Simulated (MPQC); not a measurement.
# One shape, several levels: ZnH2 (SMILES [H][Zn][H])

Wanted: a comparison of 6 runs (HF/STO-3G, HF/3-21G, HF/def2-SVP, B3LYP/6-31G*, PBE0/def2-SVP, MP2/def2-SVPD) of ZnH2. 

Program for the calculation: MPQC 2.3.1.

5 further runs of the same task are left out: 3 that didn't finish, 2 set aside as unsound or not needed.

### Step 1. Starting point

ZnH2: 3 atoms, total charge 0, spin state singlet. SMILES: `[H][Zn][H]`. The shape comes from GFN2-xTB, which is rough for such elements, and wasn't checked as a minimum.

Bond lengths: Zn1–H2 1.499 Å, Zn1–H3 1.499 Å. Angles: H2–Zn1–H3 180.0°.

### Step 2. Energy and gradient at HF/STO-3G (run 1)

Input file mol.in:

```
% H2Zn
molecule<Molecule>: (
    symmetry = c1
    unit = angstrom
    { atoms geometry } = {
        Zn [ 0.000210 0.000120 -0.000080 ]
        H  [ -0.018120 -0.022340 1.498900 ]
        H  [ 0.017920 0.022220 -1.498820 ]
    }
)
basis<GaussianBasisSet>: (
    name = "STO-3G"
    molecule = $:molecule
    basisdir = "."
    puream = yes
)
mpqc: (
    checkpoint = no
    savestate = no
    restart = no
    do_energy = yes
    do_gradient = yes
    optimize = no
    mole<CLHF>: (
        molecule = $:molecule
        basis = $:basis
        total_charge = 0
        memory = 1000000000
        print_evals = yes
        maxiter = 120
        value_accuracy = 1e-08
        guess_wavefunction<CLHF>: (
            molecule = $:molecule
            total_charge = 0
            memory = 1000000000
            value_accuracy = 1e-3
            basis<GaussianBasisSet>: (
                name = "3-21G"
                molecule = $:molecule
            )
        )
    )
)
```

The basis set STO-3G is read from a file made from the Basis Set Exchange's data (not shown).

On the command line:

```console
$ mpqc mol.in > mol.out
```

Standard output:

```text
MPQC: Massively Parallel Quantum Chemistry
[...]
      CLSCF::init: total charge = 0
[...]
      nbasis = 33
[...]
      iter     1 energy = -1761.5306709782 delta = 4.57449e-01
[...]
  LUMO is    17   A =   0.222597
  total scf energy = -1758.2569640421
[...]
Value of the MolecularEnergy: -1758.2569640421
  Gradient of the MolecularEnergy:
      1    0.0016531337
      2    0.0009551109
      3    0.0000034511
      4   -0.0015162467
      5   -0.0013303675
      6    0.0573727558
      7   -0.0001368870
      8    0.0003752566
      9   -0.0573762069
  Function Parameters:
    value_accuracy    = 5.377380e-09 (1.000000e-08) (computed)
[...]
      symmetry = c1
[...]
```

It took 0.53 s on 1 thread of AMD EPYC 7R43 (Zen 3), shared host.

### Step 3. Energy and forces at HF/3-21G (run 2)

Input file input.in:

```
molecule<Molecule>: (
   symmetry = c1
   unit = angstrom
   { atoms geometry } = {
      Zn [ 0.000210     0.000120    -0.000080 ]
      H  [ -0.018120    -0.022340     1.498900 ]
      H  [ 0.017920     0.022220    -1.498820 ]
   }
)
basis<GaussianBasisSet>: (
   name = "3-21G"
   molecule = $:molecule
   basisdir = "."
   puream = yes
)
mpqc: (
   checkpoint = no
   savestate = no
   restart = no
   do_energy = yes
   do_gradient = yes
   optimize = no
   mole<CLHF>: (
      molecule = $:molecule
      basis = $:basis
      total_charge = 0
      memory = 1000000000
      print_evals = yes
      maxiter = 120
      value_accuracy = 1e-08
      guess_wavefunction<CLHF>: (
         molecule = $:molecule
         total_charge = 0
         memory = 1000000000
         value_accuracy = 1e-3
         basis<GaussianBasisSet>: (
            name = "3-21G"
            molecule = $:molecule
         )
      )
   )
)
```

The basis set 3-21G is read from a file made from the Basis Set Exchange's data (not shown).

On the command line:

```console
$ mpqc -o input.out input.in
```

Standard output:

```text
MPQC: Massively Parallel Quantum Chemistry
[...]
      CLSCF::init: total charge = 0
[...]
      nbasis = 33
[...]
      iter     1 energy = -1761.5306709782 delta = 4.57449e-01
[...]
  LUMO is    17   A =   0.051678
  total scf energy = -1770.0759156822
[...]
Value of the MolecularEnergy: -1770.0759156822
  Gradient of the MolecularEnergy:
      1   -0.0000046142
      2   -0.0000021661
      3   -0.0000629906
      4    0.0002196398
      5    0.0002697995
      6   -0.0180463374
      7   -0.0002150256
      8   -0.0002676334
      9    0.0181093281
  Function Parameters:
    value_accuracy    = 3.790220e-09 (1.000000e-08) (computed)
[...]
      symmetry = c1
[...]
```

It took 0.51 s on 1 thread of AMD EPYC 7R43 (Zen 3), shared host.

Runs 3 to 5 aren't shown in full; the table further down has their settings and results.

### Step 4. Energy and gradient at MP2/def2-SVPD (run 6)

Input file mol.in:

```
% H2Zn
molecule<Molecule>: (
  symmetry = c1
  unit = bohr
  { atoms geometry } = {
    Zn [ 0.00039684 0.00022677 -0.00015118 ]
    H  [ -0.03424184 -0.04221648 2.83251049 ]
    H  [ 0.03386389 0.04198971 -2.83235931 ]
  }
)
basis<GaussianBasisSet>: (
  name = "def2-SVPD"
  molecule = $:molecule
  basisdir = "."
  puream = yes
)
mpqc: (
  checkpoint = no
  savestate = no
  restart = no
  do_energy = yes
  do_gradient = yes
  optimize = no
  mole<MBPT2>: (
    molecule = $:molecule
    basis = $:basis
    memory = 1000000000
    method = mp
    nfzc = 5
    reference<CLHF>: (
      molecule = $:molecule
      basis = $:basis
      total_charge = 0
      memory = 1000000000
      print_evals = yes
      maxiter = 120
      value_accuracy = 1e-08
      guess_wavefunction<CLHF>: (
        molecule = $:molecule
        total_charge = 0
        memory = 1000000000
        value_accuracy = 1e-3
        basis<GaussianBasisSet>: (
          name = "STO-3G"
          molecule = $:molecule
        )
      )
    )
  )
)
```

The basis set def2-SVPD is read from a file made from the Basis Set Exchange's data (not shown).

On the command line:

```console
$ mpqc mol.in > mol.out
```

Standard output:

```text
MPQC: Massively Parallel Quantum Chemistry
[...]
      CLSCF::init: total charge = 0
[...]
      nbasis = 20
[...]
      iter     1 energy = -1757.3671380811 delta = 5.92117e-01
[...]
  LUMO is    17   A =   0.050927
  total scf energy = -1778.6856161102
[...]
  MP2 correlation energy [au]:         -0.402842074979
  MP2 energy [au]:                   -1779.088458185194
[...]
Value of the MolecularEnergy: -1779.0884581852
  Gradient of the MolecularEnergy:
      1    0.0000166248
      2    0.0000102063
      3   -0.0000762604
      4    0.0001063642
      5    0.0001366882
      6   -0.0095009892
      7   -0.0001229890
      8   -0.0001468944
      9    0.0095772496
[...]
        symmetry = c1
[...]
```

It took 5.4 s on 1 thread of AMD EPYC 7R43 (Zen 3), shared host; peak memory 0.15 GiB.

### Step 5. Overview of the runs

| run | level | starting guess | integration grid | energy (Eh) | HOMO energy (eV) | LUMO energy (eV) | HOMO–LUMO gap (eV) | wall time |
| --- | --- | --- | --- | --- | --- | --- | --- | --- |
| 1 | HF/STO-3G | 3-21G | – | -1758.256964 | -1.92 | 6.06 | 7.97 | 0.53 s |
| 2 | HF/3-21G | 3-21G | – | -1770.075916 | -10.73 | 1.41 | 12.14 | 0.51 s |
| 3 | HF/def2-SVP | STO-3G | – | -1778.679443 | -10.80 | 3.14 | 13.94 | 1.1 s |
| 4 | B3LYP/6-31G* (spherical functions) | STO-3G | xfine | -1780.263717 | -7.79 | -0.81 | 6.97 | 11 s |
| 5 | PBE0/def2-SVP | STO-3G | xfine | -1780.043585 | -7.82 | 1.27 | 9.09 | 13 s |
| 6 | MP2/def2-SVPD | STO-3G | – | -1779.088458 | -10.93 | 1.39 | 12.31 | 5.4 s |

### Step 6. Outcome

| quantity | value |
| --- | --- |
| run 6: total energy | -1779.08846 Eh |
| run 6: HOMO energy (Hartree–Fock orbitals) | -10.93 eV |
| run 6: LUMO energy (Hartree–Fock orbitals) | 1.39 eV |
| run 6: HOMO–LUMO gap (Hartree–Fock orbitals) | 12.31 eV |
| run 6: correlation energy (5 core orbitals frozen) | -402.8 mEh |
| run 6: largest force on an atom | 0.493 eV/Å |

In words: Over runs 1, 2, 3, 4, 5 the HOMO–LUMO gap runs from 6.97 eV (B3LYP/6-31G*) to 13.94 eV (HF/def2-SVP). The two ends differ in method and basis. Totals of different functionals can't be ranked against each other. In run 1 the basis is minimal, so the values are rough. All runs together took 31 s, the longest 13 s.
